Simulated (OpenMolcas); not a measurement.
# Si, step by step

Aim: a series of 9 runs (ROHF/6-31G*, CASSCF(4,4)/6-31G*, CASPT2(4,4)/6-31G*, CASPT2[IPEA 0](4,4)/6-31G*, SC-NEVPT2(4,4)/6-31G*, PC-NEVPT2(4,4)/6-31G*, MC-PDFT[tPBE](4,4)/6-31G*, MC-PDFT[ftPBE](4,4)/6-31G*, and more) of Si. 

Program for the calculation: OpenMolcas 26.06.

124 further runs of the same task are left out: 124 set aside as unsound or not needed.

## (1) A single-point energy at ROHF/6-31G(d) (spherical functions) (run 1)

Input file step1.inp:

```
&GATEWAY
  BASLIB=$CurrDir
  COORD
  1
  angstrom
  Si       0.000000       0.000000       0.000000
  BASIS=6-31Gs
  GROUP=NoSym

&SEWARD

&SCF
  UHF
  SPIN=3
  PRORBITALS=1 2

&RASSCF
  FILEORB=$Project.UnaOrb
  SPIN=3
  NACTEL=2 0 0
  INACTIVE=6
  RAS2=2
  OUTORBITALS=Canonical
  ORBLISTING=Nothing
```

The basis set 6-31G* is read from a file made from the Basis Set Exchange's data (not shown).

The run is started by

```console
$ export MOLCAS_MEM=1860
$ pymolcas step1.inp > step1.log
```

Standard output:

```text
--- Start Module: gateway ---
[...]
--- Stop Module: gateway /rc=_RC_ALL_IS_WELL_ ---
[...]
      Basis functions           18
[...]
--- Start Module: scf ---
[...]
       Convergence after  20 Iterations
[...]
::    Total SCF energy                               -288.8310126158
[...]
      Total spin, S                                     1.0019866086
[...]
--- Stop Module: scf /rc=_RC_ALL_IS_WELL_ ---
--- Start Module: rasscf ---
[...]
      Number of active orbitals                  2
[...]
      Spin quantum number                      1.0
[...]
      Active orbitals                            2
[...]
      Number of CSFs                             1
[...]
      Number of root(s) required                 1
[...]
      Convergence after  7 iterations
[...]
      printout of CI-coefficients larger than  0.05 for root  1
      energy=    -288.828430
      conf/sym  11     Coeff  Weight
             1  uu   1.00000 1.00000
      Natural orbitals and occupation numbers for root  1
      sym 1:   1.000000   1.000000
      ************************************************************************************************************************
      *                                                    Final results                                                     *
[...]
::    RASSCF root number  1 Total energy:   -288.82842964
[...]
      Total electronic charge=   14.000000
      Total            charge=   -0.000000
[...]
      Dipole Moment (debye):
      Origin of the operator (angstrom)=    0.0000    0.0000    0.0000
                   X= -9.7516E-16               Y= -2.9288E-16               Z=  2.7603E-16           Total=  1.0549E-15
      Quadrupole Moment (debye*angstrom):
[...]
--- Stop Module: rasscf /rc=_RC_ALL_IS_WELL_ ---
[...]
```

Wall time 1.5 s (1 thread of Intel Xeon 6975P-C (Granite Rapids), shared host); peak memory 0.37 GiB.

## (2) The Si atom: the energy at CASSCF(4,4)/6-31G(d) (spherical functions) (run 2)

Input file step2.input:

```
* Si CASSCF
>>> EXPORT MOLCAS_PRINT=2

&GATEWAY
 BASLIB=$CurrDir
 COORD
 1
 angstrom
 Si       0.000000       0.000000       0.000000
 BASIS=6-31Gs
 GROUP=NoSym

&SEWARD

&RASSCF
 FILEORB=$CurrDir/step1.RasOrb
 SPIN=3
 NACTEL=4 0 0
 INACTIVE=5
 RAS2=4
 ORBLISTING=Nothing
 ORBAPPEAR=Compact
```

The basis set 6-31G* is read from a file made from the Basis Set Exchange's data (not shown).

The run is started by

```console
$ export MOLCAS_MEM=1860
$ pymolcas step2.input > step2.log
```

Standard output:

```text
--- Start Module: gateway ---
[...]
--- Stop Module: gateway /rc=_RC_ALL_IS_WELL_ ---
--- Start Module: seward ---
[...]
      Basis functions           18
--- Stop Module: seward /rc=_RC_ALL_IS_WELL_ ---
--- Start Module: rasscf ---
[...]
      Number of active orbitals                  4
[...]
      Spin quantum number                      1.0
[...]
      Active orbitals                            4
[...]
      Number of CSFs                            15
[...]
      Number of root(s) required                 1
[...]
      Convergence after  8 iterations
[...]
      printout of CI-coefficients larger than  0.05 for root  1
      energy=    -288.841782
      conf/sym  1111     Coeff  Weight
             1  2uu0  -0.98991 0.97993
            15  0uu2   0.14169 0.02007
      Natural orbitals and occupation numbers for root  1
      sym 1:   1.959851   1.000000   1.000000   0.040149
      ************************************************************************************************************************
      *                                                    Final results                                                     *
[...]
::    RASSCF root number  1 Total energy:   -288.84178243
[...]
      Total electronic charge=   14.000000
      Total            charge=   -0.000000
[...]
      Dipole Moment (debye):
      Origin of the operator (angstrom)=    0.0000    0.0000    0.0000
                   X= -1.0025E-15               Y= -2.9652E-16               Z=  2.8822E-16           Total=  1.0844E-15
      Quadrupole Moment (debye*angstrom):
[...]
--- Stop Module: rasscf /rc=_RC_ALL_IS_WELL_ ---
[...]
```

Run time: 1.1 s. Hardware: 1 thread of Intel Xeon 6975P-C (Granite Rapids), shared host; peak memory 0.37 GiB.

Runs 3 to 4 aren't shown in full; the table further down has their settings and results.

## (3) The Si atom: a single-point energy at SC-NEVPT2(4,4)/6-31G(d) (spherical functions) (run 5)

Input file step5.inp:

```
&GATEWAY
BASLIB=$CurrDir
COORD
1
angstrom
Si       0.000000       0.000000       0.000000
BASIS=6-31Gs
GROUP=NoSym
&SEWARD
&RASSCF
FILEORB=$CurrDir/step2.RasOrb
SPIN=3
NACTEL=4 0 0
INACTIVE=5
RAS2=4
ORBLISTING=Nothing
ORBAPPEAR=Compact
&CASPT2
SC-NEVPT2
FROZEN=5
```

The basis set 6-31G* is read from a file made from the Basis Set Exchange's data (not shown).

The run is started by

```console
$ export MOLCAS_MEM=1860
$ pymolcas step5.inp > step5.log
```

Standard output:

```text
--- Start Module: gateway ---
[...]
--- Stop Module: gateway /rc=_RC_ALL_IS_WELL_ ---
[...]
      Basis functions           18
[...]
--- Start Module: rasscf ---
[...]
      Number of active orbitals                  4
[...]
      Spin quantum number                      1.0
[...]
      Active orbitals                            4
[...]
      Number of CSFs                            15
[...]
      Number of root(s) required                 1
[...]
      Convergence after  4 iterations
[...]
      printout of CI-coefficients larger than  0.05 for root  1
      energy=    -288.841782
      conf/sym  1111     Coeff  Weight
             1  2uu0  -0.98991 0.97993
            15  0uu2   0.14169 0.02007
      Natural orbitals and occupation numbers for root  1
      sym 1:   1.959851   1.000000   1.000000   0.040149
      ************************************************************************************************************************
      *                                                    Final results                                                     *
[...]
::    RASSCF root number  1 Total energy:   -288.84178243
[...]
      Total electronic charge=   14.000000
      Total            charge=   -0.000000
[...]
      Dipole Moment (debye):
      Origin of the operator (angstrom)=    0.0000    0.0000    0.0000
                   X= -1.0025E-15               Y= -2.9652E-16               Z=  2.8822E-16           Total=  1.0845E-15
      Quadrupole Moment (debye*angstrom):
[...]
--- Stop Module: rasscf /rc=_RC_ALL_IS_WELL_ ---
--- Start Module: caspt2 ---
[...]
 ###    WARNING: User changed nr of frozen orbitals.                         ###
 ###############################################################################
[...]
      E2 (Variational):          -0.0345572346
[...]
      E2 (Variational):          -0.0344702482
      Total energy:            -288.8762526758
[...]
      Reference weight:           0.97926
[...]
::    SC-NEVPT2 Root  1     Total energy:   -288.87625268
[...]
--- Stop Module: caspt2 /rc=_RC_ALL_IS_WELL_ ---
[...]
```

It took 1.1 s on 1 thread of Intel Xeon 6975P-C (Granite Rapids), shared host; peak memory 0.37 GiB.

Runs 6 to 8 aren't shown in full; the table further down has their settings and results.

## (4) The Si atom: a single-point energy at MRCI(4,4)/6-31G(d) (spherical functions) (run 9)

Input file step9.inp:

```
&GATEWAY
BasLib
$CurrDir
Coord
1
angstrom
Si       0.000000       0.000000       0.000000
Basis
6-31Gs
Group
NoSym
&SEWARD
&RASSCF
FileOrb
$CurrDir/step2.RasOrb
Spin
3
Nactel
4 0 0
Inactive
5
Ras2
4
OrbListing
Nothing
OrbAppear
Compact
&MOTRA
LumOrb
Frozen
5
&GUGA
Electrons
4
Spin
3
Inactive
0
Active
4
CIAll
1
&MRCI
SDCI
```

The basis set 6-31G* is read from a file made from the Basis Set Exchange's data (not shown).

Run the same way, it converges to -288.88767 Eh (log not shown).

## (5) All runs side by side

| run | level | active rule | inactive | energy (Eh) | dipole moment (D) of the reference | wall time |
| --- | --- | --- | --- | --- | --- | --- |
| 1 | ROHF/6-31G* (spherical functions) | – | – | -288.828430 | 0.00 | 1.5 s |
| 2 | CASSCF(4,4)/6-31G* (spherical functions) | full valence | 5 | -288.841782 | 0.00 | 1.1 s |
| 3 | CASPT2(4,4)/6-31G* (spherical functions) | full valence | 5 | -288.874539 | 0.00 | 1.1 s |
| 4 | CASPT2[IPEA 0](4,4)/6-31G* (spherical functions) | full valence | 5 | -288.879864 | 0.00 | 1.1 s |
| 5 | SC-NEVPT2(4,4)/6-31G* (spherical functions) | full valence | 5 | -288.876253 | 0.00 | 1.1 s |
| 6 | PC-NEVPT2(4,4)/6-31G* (spherical functions) | full valence | 5 | -288.876340 | 0.00 | 1.1 s |
| 7 | MC-PDFT[tPBE](4,4)/6-31G* (spherical functions) | full valence | 5 | -289.194873 | 0.00 | 1.2 s |
| 8 | MC-PDFT[ftPBE](4,4)/6-31G* (spherical functions) | full valence | 5 | -289.260102 | 0.00 | 1.2 s |
| 9 | MRCI(4,4)/6-31G* (spherical functions) | full valence | 5 | -288.887670 | 0.00 | 1.1 s |

## (6) What came out

| quantity | value |
| --- | --- |
| Si atom, run 9: total energy | -288.88767 Eh |
| Si atom, run 9: dipole moment (CASSCF density) | 0.00 D |

What this shows: Below the ROHF energy at the same shape and in the same basis (6-31G*): CASSCF(4,4) -13.4 mEh; CASPT2(4,4) -46.1 mEh; CASPT2[IPEA 0](4,4) -51.4 mEh; SC-NEVPT2(4,4) -47.8 mEh; PC-NEVPT2(4,4) -47.9 mEh; MRCI(4,4) -59.2 mEh. Active-space methods hold only the correlation inside their space unless a perturbation or CI step follows. All runs together took 10 s, the longest 1.5 s.
